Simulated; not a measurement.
# GdBr3: from a guess to a relaxed structure, part 2 of 4

Where does this trial cell of GdBr3 go when cell and atoms are let free, and does the end survive a random kick?

DFT PBE, scalar-relativistic, plane waves, PAW. The steps go on from the part before.

## Step 3: Rough relaxation on the coarse mesh

The input, input.yaml:

```yaml
crystal:
  lattice:
    - [3.66380842, 0.0, 0.0]
    - [-1.83190421, 3.17295116, 0.0]
    - [0.0, 0.0, 7.15417274]
  atoms:
    - { symbol: Gd, position: [0.0, 0.0, 0.0], spin: 7.0 }
    - { symbol: Br, position: [0.33333333, 0.66666667, 0.0] }
    - { symbol: Br, position: [0.66666667, 0.33333333, 0.0] }
    - { symbol: Br, position: [0.0, 0.0, 0.5] }
basis:
  ecutwfc: 420
kpoints:
  mp_grid: { grid: [6, 6, 4] }
hamiltonian:
  xc: pbe
scf:
  occupations: { method: gaussian, width: 0.1 }
  lower_state_search: "off"
output:
  forces: true
  stress: true
  eigenvalues: true
  populations: true
magnetization:
  spin_polarized: true
relax:
  adjacent_minimum: "off"
  f_tol: 0.04
  max_steps: 70
  cell: { stress_tol: 0.4 }
```

The run is started by

```console
$ dft run input.yaml --threads 1 --pin off --max-ram 2560MiB --backend cpu --events-out ev --progress --plain --runs-dir out
```

The program printed:

```text
Warning: RAYON_NUM_THREADS=1 ignored (pool sized by the plan → 1); use --threads N
Gd: projections on atomic orbitals take those of the free atom [Kr 4d10] 4f7 5s2 5p6 5d1 6s2, of charge +0.00 (hamiltonian.pseudopotentials.projection_atoms); the dataset's partial waves leave at most 2.5e-4 of an orbital's norm unspanned inside its sphere
Engine: dft, aarch64-unknown-linux-gnu
Pseudopotentials: kind: paw
Pseudopotential: Gd, paw, valence charge 18, recommended cutoff 420 eV (normal), Gd.paw
Pseudopotential: Br, paw, valence charge 7, recommended cutoff 420 eV (normal), Br.paw
Functional definition: PBE
  parameter kappa = 0.804
  parameter beta = 0.06672455060314922
  exchange = pbe_x(kappa = kappa, mu = beta*pi^2/3)
  correlation = pbe_c(beta = beta)
Crystal: 4 atoms, lattice volume = 83.168 Å³
Basis set: ecut = 420 eV, 1607 PW (Γ), exchange–correlation on 50×50×96 points (8 copies of the dense FFT grid, shifted against one another)
Bands: 28, of which v1, the nominal top of the filled ones, is band 20 counted from 1 (19 counted from 0)
Symmetry: 24 space group operations
Space group: P6/mmm (ITA 191), of the structure as read, at distance tolerance 4.4e-5 Å
Magnetic group: BNS 191.233 (UNI 1463), of the structure as read, at distance tolerance 4.4e-5 Å
k-points: 21 of 144
Non-local potential: Gd, projectors of the file, l = 0: 3, l = 1: 2, l = 2: 2, l = 3: 3
Non-local potential: Br, projectors of the file, l = 0: 2, l = 1: 2, l = 2: 2
PAW form: soft (Blöchl's): semilocal exchange-correlation on the pseudo side does not see the compensation charge
PAW one-centre angular grid: Gd, 590 points (default); XC on 64 Gauss nodes
PAW one-centre angular grid: Br, 110 points (default); XC on 64 Gauss nodes
Initial density: superposition of atomic densities (chi_scale 0.1, normalization cell, long waves kept (reshape's long-wave potential 0.16 eV rms))
Starting moments: Σ|m| = 7 μB on 1 of 4 sites
Initial wavefunctions: pseudopotential atomic-orbital guess
Functional: x = pbe(κ = 0.804, μ = 0.2195149727645171), c = pbe(β = 0.06672455060314922)
SCF iter   1: F=—  HF=-17693.999207 eV  |F-HF|=—  |Δ(HF+E_count)|=         —  Δρ=5.03e-1 (↑1.72e-1 ↓5.03e-1)  dr2=6.71e2  dr2_m=2.48e1  M=0.812 μB ∫|m|=0.956 μB  β_m=0.02  ethr=3.10e-3  ⟨swp⟩=8.5  Hψ=7128  notcnv=0
Mixer restart at iter 1: flushing history
preconditioner: auto → Resta (q_TF=auto, 2.405 Å⁻¹)  ε∞=4.7  [insulator: Δε(μ)=0.105 eV  Ē_g=11.900 eV  σ=0.100 eV  W_gap=0.54  n_scr=22 (ndim 8)  ℏωp=23.0 eV  f_vac=0.006  D(μ)=2.08/eV (n_scr^D=10)  ε∞_Penn≈4.7]
spin=Collinear: Resta preconditioning applied to the charge; magnetization (m = ρ↑ − ρ↓) channel mixes plain (no charge-response kernel on spin).
SCF iter   2: F=—  HF=-17677.215117 eV  |F-HF|=—  |Δ(HF+E_count)|=    1.68e1  Δρ=4.64e-1 (↑1.53e-1 ↓4.64e-1)  dr2=5.93e2  dr2_m=2.23e1  M=0.787 μB ∫|m|=1.027 μB  β_m=0.03  ethr=3.10e-3  ⟨swp⟩=3.0  Hψ=2611  notcnv=0  defer=107
Mixer restart at iter 2: flushing history
preconditioner: auto → Kerker (q_TF=auto, 2.405 Å⁻¹)  [metal: Δε(μ)=0.010 eV  Ē_g=10.940 eV  σ=0.100 eV  W_gap=0.06  n_scr=22 (ndim 8)  ℏωp=23.0 eV  f_vac=0.004  D(μ)=1.96/eV (n_scr^D=10)]
spin=Collinear: Kerker preconditioning applied to the charge; magnetization (m = ρ↑ − ρ↓) channel mixes plain (no charge-response kernel on spin).
SCF iter   3: F=—  HF=-17667.082054 eV  |F-HF|=—  |Δ(HF+E_count)|=    1.01e1  Δρ=3.69e-1 (↑1.33e-1 ↓3.69e-1)  dr2=4.55e2  dr2_m=1.34e1  M=1.707 μB ∫|m|=1.845 μB  β_m=0.03  ethr=3.10e-3  ⟨swp⟩=3.6  Hψ=2773  notcnv=0  defer=105
Mixer restart at iter 3: flushing history
SCF iter   4: F=—  HF=-17660.790845 eV  |F-HF|=—  |Δ(HF+E_count)|=    6.29e0  Δρ=1.36e-1 (↑1.02e-1 ↓1.36e-1)  dr2=1.39e2  dr2_m=2.01e0  M=3.877 μB ∫|m|=4.049 μB  β_m=0.06  ethr=3.10e-3  ⟨swp⟩=3.5  Hψ=2437  notcnv=0  defer=100
Mixer restart at iter 4: flushing history
SCF iter   5: F=—  HF=-17658.422580 eV  |F-HF|=—  |Δ(HF+E_count)|=    2.37e0  Δρ=1.06e-1 (↑7.82e-2 ↓1.06e-1)  dr2=4.39e1  dr2_m=4.55e0  M=5.419 μB ∫|m|=5.623 μB  β_m=0.76  ethr=3.10e-3  ⟨swp⟩=3.6  Hψ=2240  notcnv=0  defer=72
Mixer restart at iter 5: flushing history
SCF iter   6: F=—  HF=-17655.465137 eV  |F-HF|=—  |Δ(HF+E_count)|=    2.96e0  Δρ=6.34e-2 (↑3.72e-2 ↓6.34e-2)  dr2=9.15e0  dr2_m=1.23e0  M=5.498 μB ∫|m|=5.674 μB  β_m=1.00  ethr=3.10e-3  ⟨swp⟩=3.2  Hψ=2722  notcnv=0  defer=68
SCF iter   7: F=—  HF=-17654.218864 eV  |F-HF|=—  |Δ(HF+E_count)|=    1.25e0  Δρ=1.00e-1 (↑3.62e-2 ↓1.00e-1)  dr2=2.98e1  dr2_m=8.64e-1  M=4.423 μB ∫|m|=4.668 μB  β_m=0.12  ethr=3.10e-3  ⟨swp⟩=4.0  Hψ=2946  notcnv=0  defer=85
Mixer restart at iter 7: flushing history
SCF iter   8: F=—  HF=-17654.229752 eV  |F-HF|=—  |Δ(HF+E_count)|=   1.09e-2  Δρ=7.82e-2 (↑2.16e-2 ↓7.82e-2)  dr2=4.55e0  dr2_m=1.08e0  M=6.134 μB ∫|m|=6.254 μB  β_m=0.25  ethr=3.10e-3  ⟨swp⟩=3.9  Hψ=2689  notcnv=0  defer=96
Mixer restart at iter 8: flushing history
SCF iter   9: F=—  HF=-17653.833547 eV  |F-HF|=—  |Δ(HF+E_count)|=   3.96e-1  Δρ=4.91e-2 (↑1.79e-2 ↓4.91e-2)  dr2=1.78e0  dr2_m=5.25e-1  M=5.945 μB ∫|m|=6.095 μB  β_m=0.70  ethr=3.10e-3  ⟨swp⟩=2.7  Hψ=2145  notcnv=0  defer=77
Mixer restart at iter 9: flushing history
SCF iter  10: F=—  HF=-17653.893196 eV  |F-HF|=—  |Δ(HF+E_count)|=   5.96e-2  Δρ=2.48e-2 (↑1.24e-2 ↓2.48e-2)  dr2=2.79e0  dr2_m=4.73e-2  M=5.573 μB ∫|m|=5.739 μB  β_m=0.30  ethr=3.10e-3  ⟨swp⟩=2.7  Hψ=1879  notcnv=0  defer=77
SCF iter  11: F=—  HF=-17654.441613 eV  |F-HF|=—  |Δ(HF+E_count)|=   5.48e-1  Δρ=3.94e-2 (↑1.26e-2 ↓3.94e-2)  dr2=1.41e0  dr2_m=2.50e-1  M=6.027 μB ∫|m|=6.200 μB  β_m=1.00  ethr=3.10e-3  ⟨swp⟩=2.5  Hψ=1991  notcnv=0  defer=76
SCF iter  12: F=—  HF=-17654.466029 eV  |F-HF|=—  |Δ(HF+E_count)|=   2.44e-2  Δρ=2.24e-2 (↑9.16e-3 ↓2.24e-2)  dr2=9.05e-1  dr2_m=3.57e-2  M=6.087 μB ∫|m|=6.294 μB  β_m=1.00  ethr=3.10e-3  ⟨swp⟩=3.0  Hψ=2224  notcnv=0  defer=76
SCF iter  13: F=—  HF=-17654.612386 eV  |F-HF|=—  |Δ(HF+E_count)|=   1.46e-1  Δρ=5.79e-3 (↑5.79e-3 ↓2.42e-3)  dr2=6.91e-2  dr2_m=5.23e-3  M=5.965 μB ∫|m|=6.222 μB  β_m=0.30  ethr=2.32e-3  ⟨swp⟩=2.0  Hψ=1647  notcnv=0  defer=74
Mixer restart at iter 13: flushing history
spin-set hold released at iteration 13 (site moments contracting): the magnetisation degrees of freedom join the quasi-Newton model from the next iteration; the mixer history was flushed
SCF iter  14: F=—  HF=-17654.777837 eV  |F-HF|=—  |Δ(HF+E_count)|=   1.65e-1  Δρ=4.18e-3 (↑2.40e-3 ↓4.18e-3)  dr2=1.17e-2  dr2_m=6.54e-3  M=5.914 μB ∫|m|=6.187 μB  β_m=0.61  ethr=1.77e-4  ⟨swp⟩=2.1  Hψ=1741  notcnv=0  defer=77
SCF iter  15: F=—  HF=-17655.270051 eV  |F-HF|=—  |Δ(HF+E_count)|=   4.92e-1  Δρ=3.62e-2 (↑1.77e-2 ↓3.62e-2)  dr2=2.47e0  dr2_m=7.50e-2  M=6.234 μB ∫|m|=6.439 μB  β_m=0.37  ethr=3.01e-5  ⟨swp⟩=4.4  Hψ=3467  notcnv=0  defer=79  recentre
SCF iter  16: F=—  HF=-17654.954263 eV  |F-HF|=—  |Δ(HF+E_count)|=   3.16e-1  Δρ=5.42e-3 (↑1.49e-3 ↓5.42e-3)  dr2=3.34e-2  dr2_m=7.86e-3  M=5.973 μB ∫|m|=6.272 μB  β_m=0.70  ethr=3.01e-5  ⟨swp⟩=3.8  Hψ=3433  notcnv=0  defer=76
SCF iter  17: F=—  HF=-17654.956070 eV  |F-HF|=—  |Δ(HF+E_count)|=   1.81e-3  Δρ=3.41e-3 (↑6.95e-4 ↓3.41e-3)  dr2=1.28e-2  dr2_m=2.77e-3  M=5.956 μB ∫|m|=6.269 μB  β_m=0.85  ethr=3.01e-5  ⟨swp⟩=1.6  Hψ=1443  notcnv=0  defer=76
SCF iter  18: F=—  HF=-17654.956507 eV  |F-HF|=—  |Δ(HF+E_count)|=   4.37e-4  Δρ=1.14e-3 (↑3.67e-4 ↓1.14e-3)  dr2=3.06e-3  dr2_m=1.61e-4  M=5.915 μB ∫|m|=6.242 μB  β_m=0.92  ethr=3.01e-5  ⟨swp⟩=1.9  Hψ=1532  notcnv=0  defer=76
SCF iter  19: F=—  HF=-17654.956553 eV  |F-HF|=—  |Δ(HF+E_count)|=   4.58e-5  Δρ=6.79e-4 (↑2.67e-4 ↓6.79e-4)  dr2=9.31e-4  dr2_m=3.92e-5  M=5.918 μB ∫|m|=6.246 μB  β_m=0.87  ethr=7.84e-6  ⟨swp⟩=1.3  Hψ=1116  notcnv=0  defer=76
SCF iter  20: F=—  HF=-17654.956548 eV  |F-HF|=—  |Δ(HF+E_count)|=   5.36e-6  Δρ=4.52e-4 (↑8.11e-5 ↓4.52e-4)  dr2=3.31e-4  dr2_m=4.02e-5  M=5.926 μB ∫|m|=6.255 μB  β_m=0.94  ethr=2.39e-6  ⟨swp⟩=2.0  Hψ=1388  notcnv=0  defer=76
SCF iter  21: F=—  HF=-17654.956548 eV  |F-HF|=—  |Δ(HF+E_count)|=   4.21e-7  Δρ=2.70e-4 (↑5.03e-5 ↓2.70e-4)  dr2=1.21e-4  dr2_m=1.07e-5  M=5.924 μB ∫|m|=6.254 μB  β_m=0.97  ethr=8.49e-7  ⟨swp⟩=1.5  Hψ=1231  notcnv=0  defer=76
SCF iter  22: F=—  HF=-17654.956543 eV  |F-HF|=—  |Δ(HF+E_count)|=   4.57e-6  Δρ=2.63e-5 (↑2.63e-5 ↓5.22e-6)  dr2=8.24e-7  dr2_m=9.82e-8  M=5.922 μB ∫|m|=6.253 μB  β_m=0.95  ethr=3.11e-7  ⟨swp⟩=1.5  Hψ=1231  notcnv=0  defer=76
SCF iter  23: F=—  HF=-17654.956568 eV  |F-HF|=—  |Δ(HF+E_count)|=   2.47e-5  Δρ=2.80e-5 (↑9.88e-6 ↓2.80e-5)  dr2=1.78e-6  dr2_m=8.37e-8  M=5.921 μB ∫|m|=6.253 μB  β_m=0.95  ethr=2.11e-9  ⟨swp⟩=2.7  Hψ=2161  notcnv=0  defer=76
iter 24 did not close the SCF: its close was put off until two iterations running show no level that it waits for move by more than its bar (scf_convergence_deferred on its scf_iter line)
SCF iter  24: F=-17654.956568 eV  HF=-17654.956568 eV  |F-HF|=8.60e-8  |Δ(HF+E_count)|=   7.28e-8  Δρ=6.02e-6 (↑3.07e-6 ↓6.02e-6)  dr2=7.75e-8  dr2_m=2.74e-9  M=5.921 μB ∫|m|=6.253 μB  β_m=0.97  ethr=2.56e-10  ⟨swp⟩=12.5  Hψ=6796  notcnv=0
iter 25 did not close the SCF: its close was put off until two iterations running show no level that it waits for move by more than its bar (scf_convergence_deferred on its scf_iter line)
SCF iter  25: F=-17654.956568 eV  HF=-17654.956568 eV  |F-HF|=1.16e-8  |Δ(HF+E_count)|=   2.40e-9  Δρ=2.14e-6 (↑9.52e-7 ↓2.14e-6)  dr2=1.10e-8  dr2_m=5.45e-10  M=5.922 μB ∫|m|=6.253 μB  β_m=0.99  ethr=1.99e-10  ⟨swp⟩=2.9  Hψ=3446  notcnv=0
SCF iter  26: F=-17654.956568 eV  HF=-17654.956568 eV  |F-HF|=3.64e-12  |Δ(HF+E_count)|=  2.98e-10  Δρ=1.98e-7 (↑9.19e-8 ↓1.98e-7)  dr2=3.82e-11  dr2_m=1.07e-11  M=5.922 μB ∫|m|=6.253 μB  ethr=2.82e-11  ⟨swp⟩=2.1  Hψ=2987  notcnv=0
SCF 1 converged in 26 iterations: F = -17654.956568 eV  dr2 = 3.82e-11
relax step   1: F+E_penalty+E_count = -17654.95656803 eV  Δ(F+E_penalty+E_count) = +0.000e0 eV  max|allowed force component| = 6.476e-16 eV/Å  Δτ_max = 0.0000 Å  P = +135.630 GPa  Ω = 83.168 Å³  (26 SCF iters, dr2 threshold 1.00e-7 eV, accepted)
[... from here on, the SCF cycles and remarks between the steps are left out ...]
relax step   2: F+E_penalty+E_count = -17664.52618754 eV  Δ(F+E_penalty+E_count) = -9.570e0 eV  max|allowed force component| = 5.551e-16 eV/Å  Δτ_max = 0.0000 Å  P = +101.550 GPa  Ω = 91.104 Å³  energy of the carried Pulay correction = -3.646e-3 eV  (11 SCF iters, dr2 threshold 4.00e-7 eV, accepted)
relax step   3: F+E_penalty+E_count = -17672.02721033 eV  Δ(F+E_penalty+E_count) = -7.501e0 eV  max|allowed force component| = 4.395e-17 eV/Å  Δτ_max = 0.0000 Å  P = +73.271 GPa  Ω = 99.112 Å³  energy of the carried Pulay correction = -7.072e-3 eV  (12 SCF iters, dr2 threshold 4.00e-7 eV, accepted)
relax step   4: F+E_penalty+E_count = -17677.54414870 eV  Δ(F+E_penalty+E_count) = -5.517e0 eV  max|allowed force component| = 8.095e-18 eV/Å  Δτ_max = 0.0000 Å  P = +48.950 GPa  Ω = 107.163 Å³  energy of the carried Pulay correction = -1.029e-2 eV  (12 SCF iters, dr2 threshold 4.00e-7 eV, accepted)
relax step   5: F+E_penalty+E_count = -17681.42132177 eV  Δ(F+E_penalty+E_count) = -3.877e0 eV  max|allowed force component| = 1.110e-16 eV/Å  Δτ_max = 0.0000 Å  P = +30.764 GPa  Ω = 114.942 Å³  energy of the carried Pulay correction = -1.327e-2 eV  (11 SCF iters, dr2 threshold 4.00e-7 eV, accepted)
relax step   6: F+E_penalty+E_count = -17683.98852945 eV  Δ(F+E_penalty+E_count) = -2.567e0 eV  max|allowed force component| = 1.110e-16 eV/Å  Δτ_max = 0.0000 Å  P = +16.729 GPa  Ω = 121.986 Å³  energy of the carried Pulay correction = -1.592e-2 eV  (9 SCF iters, dr2 threshold 4.00e-7 eV, accepted)
relax step   7: F+E_penalty+E_count = -17685.51548693 eV  Δ(F+E_penalty+E_count) = -1.527e0 eV  max|allowed force component| = 3.701e-17 eV/Å  Δτ_max = 0.0000 Å  P = +5.777 GPa  Ω = 127.624 Å³  energy of the carried Pulay correction = -1.813e-2 eV  (10 SCF iters, dr2 threshold 4.00e-7 eV, accepted)
relax step   8: F+E_penalty+E_count = -17686.26929029 eV  Δ(F+E_penalty+E_count) = -7.538e-1 eV  max|allowed force component| = 1.850e-16 eV/Å  Δτ_max = 0.0000 Å  P = -2.136 GPa  Ω = 129.423 Å³  energy of the carried Pulay correction = -1.936e-2 eV  (10 SCF iters, dr2 threshold 4.00e-7 eV, accepted)
relax step   9: F+E_penalty+E_count = -17686.49311859 eV  Δ(F+E_penalty+E_count) = -2.238e-1 eV  max|allowed force component| = 1.480e-16 eV/Å  Δτ_max = 0.0000 Å  P = -0.657 GPa  Ω = 123.756 Å³  energy of the carried Pulay correction = -1.805e-2 eV  (10 SCF iters, dr2 threshold 4.00e-7 eV, accepted)
relax step  10: F+E_penalty+E_count = -17686.60064835 eV  Δ(F+E_penalty+E_count) = -1.075e-1 eV  max|allowed force component| = 3.701e-17 eV/Å  Δτ_max = 0.0000 Å  P = +0.808 GPa  Ω = 117.567 Å³  energy of the carried Pulay correction = -1.662e-2 eV  (11 SCF iters, dr2 threshold 4.00e-7 eV, accepted)
relax step  11: F+E_penalty+E_count = -17686.60437993 eV  Δ(F+E_penalty+E_count) = -3.732e-3 eV  max|allowed force component| = 2.174e-16 eV/Å  Δτ_max = 0.0000 Å  P = -0.120 GPa  Ω = 119.011 Å³  energy of the carried Pulay correction = -1.702e-2 eV  (7 SCF iters, dr2 threshold 4.00e-7 eV, accepted)
relax step  12: F+E_penalty+E_count = -17687.81413749 eV  Δ(F+E_penalty+E_count) = -1.210e0 eV  max|allowed force component| = 1.989e-16 eV/Å  Δτ_max = 0.0000 Å  P = +9.643 GPa  Ω = 119.011 Å³  stress off target by 1.39e1 GPa  SCF on the basis re-selected at this cell (its energy is not comparable with the rows above)  (10 SCF iters)
relax step  13: F+E_penalty+E_count = -17688.36371426 eV  Δ(F+E_penalty+E_count) = -5.496e-1 eV  max|allowed force component| = 1.480e-16 eV/Å  Δτ_max = 0.0000 Å  P = +4.554 GPa  Ω = 127.620 Å³  energy of the carried Pulay correction = -1.187e-3 eV  (10 SCF iters, dr2 threshold 4.00e-7 eV, accepted)
relax step  14: F+E_penalty+E_count = -17688.57280282 eV  Δ(F+E_penalty+E_count) = -2.091e-1 eV  max|allowed force component| = 1.249e-16 eV/Å  Δτ_max = 0.0000 Å  P = +1.028 GPa  Ω = 136.784 Å³  energy of the carried Pulay correction = -3.164e-3 eV  (11 SCF iters, dr2 threshold 4.00e-7 eV, accepted)
relax step  15: F+E_penalty+E_count = -17688.58450996 eV  Δ(F+E_penalty+E_count) = -1.171e-2 eV  max|allowed force component| = 3.701e-17 eV/Å  Δτ_max = 0.0000 Å  P = +0.143 GPa  Ω = 139.849 Å³  energy of the carried Pulay correction = -3.812e-3 eV  (7 SCF iters, dr2 threshold 4.00e-7 eV, accepted)
relax step  16: F+E_penalty+E_count = -17688.58889758 eV  Δ(F+E_penalty+E_count) = -4.388e-3 eV  max|allowed force component| = 3.701e-17 eV/Å  Δτ_max = 0.0000 Å  P = +0.183 GPa  Ω = 139.849 Å³  stress off target by 2.98e-1 GPa  SCF on the basis re-selected at this cell (its energy is not comparable with the rows above)  (6 SCF iters)
basis re-selected at this cell: Δ(F+E_penalty+E_count) = -4.388e-3 eV, ΔP = +0.040 GPa vs the last step (what re-selecting the basis moved, of the pressure what is left beyond the Pulay correction that the steps carried, after the strain that the cell walked since its last selection, with what the two solves' SCF thresholds leave and, on support functions, any second-order correction that the steps lacked; it is no measure of the basis error at this ecutwfc). This SCF's stress stands 2.98e-1 GPa from its target on what of the cell is left free (relax.cell.stress_tol is 4.00e-1 GPa) and its largest allowed force component is 3.70e-17 eV/Å (relax.f_tol is 4.00e-2 eV/Å): within both
SCF converged after 6 iterations
Magnetization: 7.0000 μB (23.0000 up, 16.0000 down)
Absolute magnetization: 7.0100 μB (∫|ρ↑−ρ↓|, with the PAW one-centre terms)
Spin contamination: 0.0100 ħ² per cell (⟨S²⟩ above its minimum at these occupations)
Per-site moments (μB) at R_I (Å): [(6.882694338630474, 1.1647582161906105), (0.010425176003801577, 1.2735229351153703), (0.010425176003801235, 1.2735229351153703), (0.0015514153459736703, 1.1647582161906105)]
Free energy (F): -17688.588898 eV
Harris-Foulkes:  -17688.588898 eV  (|F-HF|=1.35e-9)
Internal energy: -17688.588897 eV  (E = F + TS)
E sigma→0 (E₀):  -17688.588897 eV
Entropy (-TS):   -0.000000 eV (-0.000 meV/atom)
Fermi energy:    4.291912 eV
--- Per-component energies (eV) ---
  E_band       = -219.683311
  E_kinetic    = 799.038769
  E_local      = -3927.945648  (includes V_loc(G=0)·N_el)
  E_nonlocal   = 503.821364
  E_hartree    = 1554.177830
  E_xc         = -1025.858079
  E_vxc        = -562.371056  (∫ρ·V_xc dr)
  E_paw        = -13191.039689  (= ΣΔE_a)
  E_vpaw       = -140.583933  (= ΣTr[D̂ρ^β])
  E_aug_tail   = -0.000000  (compensation charges beyond the density's cutoff)
  E_ewald      = -2400.783443
  E_smearing   = -0.000000  (= −TS)
  E_closure    = -0.000000  (closes the sum)
  Σ components = -17688.588898   (vs F -17688.588898, Δ=0.00e0)
--- Forces (eV/Å), atoms counted from 1 ---
  atom   1  Gd     0.00000000    -0.00000000     0.00000000
  atom   2  Br     0.00000000    -0.00000000     0.00000000
  atom   3  Br     0.00000000     0.00000000     0.00000000
  atom   4  Br    -0.00000000    -0.00000000     0.00000000
  max |Σ_I F_I| component: 5.55e-17 eV/Å
--- Stress (GPa, compression-positive) ---
        0.297634       0.000000       0.000000
       -0.000000       0.297634       0.000000
        0.000000       0.000000      -0.047100
  P = ⅓ Tr σ = 0.1827 GPa (1.827 kbar)
--- Band table (eV; the first three rows and the last of 42) ---
  k-point 0 ↑: bands = ["-41.1194", "-18.5898", "-18.4383", "-18.4383", "-10.9145", "-10.2730", "-9.3847", "-0.6734", "-0.5778", "-0.5778", "-0.5337", "-0.5337", "-0.4816", "-0.4209", "-0.2775", "-0.2775", "0.8165", "1.9703", "1.9703", "2.2040", "3.0255", "3.1260", "3.1260", "6.3532", "6.3532", "7.3546", "7.6307", "9.1587"]
[... 3 lines left out ...]
--- Relaxed structure (14 steps of the walk, 14 accepted, 2 SCFs on fresh bases) ---
  F+E_penalty+E_count = -17688.58889758 eV   max|allowed force component| = 3.701e-17 eV/Å   (the final SCF, on the basis selected at the relaxed cell)
  cell:  # Å, volume = 139.8490 Å³
    - [5.347409522967429, 3.930271453546756e-34, 0.0]
    - [-2.6737047614837146, 4.63099249132862, 0.0]
    - [0.0, 0.0, 5.6473125633484145]
  atoms:
    - { symbol: Gd, position: [4.68496489400189e-36, 4.3824546273444793e-35, 0.0] }
    - { symbol: Br, position: [0.3333333333333333, 0.6666666666666666, 0.0] }
    - { symbol: Br, position: [0.6666666666666665, 0.3333333333333333, 0.0] }
    - { symbol: Br, position: [1.5113780839731091e-34, 5.78926603161376e-35, 0.5] }
--- Löwdin populations: 4 sites ---
  site symbol       q [e]    m [muB]
     0     Gd     17.3121     6.9613
     1     Br      7.1969     0.0134
     2     Br      7.1969     0.0134
     3     Br      7.1914     0.0071
  spilling = 0.002632 (of n_electrons = 39.000000)
```

Wall time 5 min (1 thread of Arm Neoverse N1, shared host); peak memory 0.47 GiB.

The steps of the relaxation:

| step | energy from step 1 (eV/cell) | largest force component (eV/Å) | pressure (GPa) | volume (Å³) |
| --- | --- | --- | --- | --- |
| 1 | 0.0000 | 0.0000 | 135.63 | 83.17 |
| 2 | -9.5696 | 0.0000 | 101.55 | 91.10 |
| 3 | -17.0706 | 0.0000 | 73.27 | 99.11 |
| 4 | -22.5876 | 0.0000 | 48.95 | 107.16 |
| 5 | -26.4648 | 0.0000 | 30.76 | 114.94 |
| 6 | -29.0320 | 0.0000 | 16.73 | 121.99 |
| 7 | -30.5589 | 0.0000 | 5.78 | 127.62 |
| 8 | -31.3127 | 0.0000 | -2.14 | 129.42 |
| 9 | -31.5366 | 0.0000 | -0.66 | 123.76 |
| 10 | -31.6441 | 0.0000 | 0.81 | 117.57 |
| 11 | -31.6478 | 0.0000 | -0.12 | 119.01 |
| 12 | -32.8576 | 0.0000 | 9.64 | 119.01 |
| 13 | -33.4071 | 0.0000 | 4.55 | 127.62 |
| 14 | -33.6162 | 0.0000 | 1.03 | 136.78 |
| 15 | -33.6279 | 0.0000 | 0.14 | 139.85 |
| 16 | -33.6323 | 0.0000 | 0.18 | 139.85 |

Step 1 is the start. Steps 12, 16 each repeat the geometry before them on a plane-wave basis chosen anew, so the energy can jump there without any move.

|  | before | after | change |
| --- | --- | --- | --- |
| a (Å) | 3.664 | 5.347 | +46.0 % |
| b (Å) | 3.664 | 5.347 | +46.0 % |
| c (Å) | 7.154 | 5.647 | -21.1 % |
| volume (Å³/atom) | 20.79 | 34.96 | +68.2 % |
| shortest distance (Å) | 2.115 | 2.824 | +33.5 % |
| space group (0.01 Å) | P6/mmm | P6/mmm | same |

Forces and stress were held to the start's 24 operations: a distortion of lower symmetry was not tested.

Per atom:

| atom | moment in the atom's sphere (μB) | Löwdin electrons |
| --- | --- | --- |
| Gd1 | 6.88 | 17.31 |
| Br2 | 0.01 | 7.20 |
| Br3 | 0.01 | 7.20 |
| Br4 | 0.00 | 7.19 |

(Continued in part 3 of 4.)
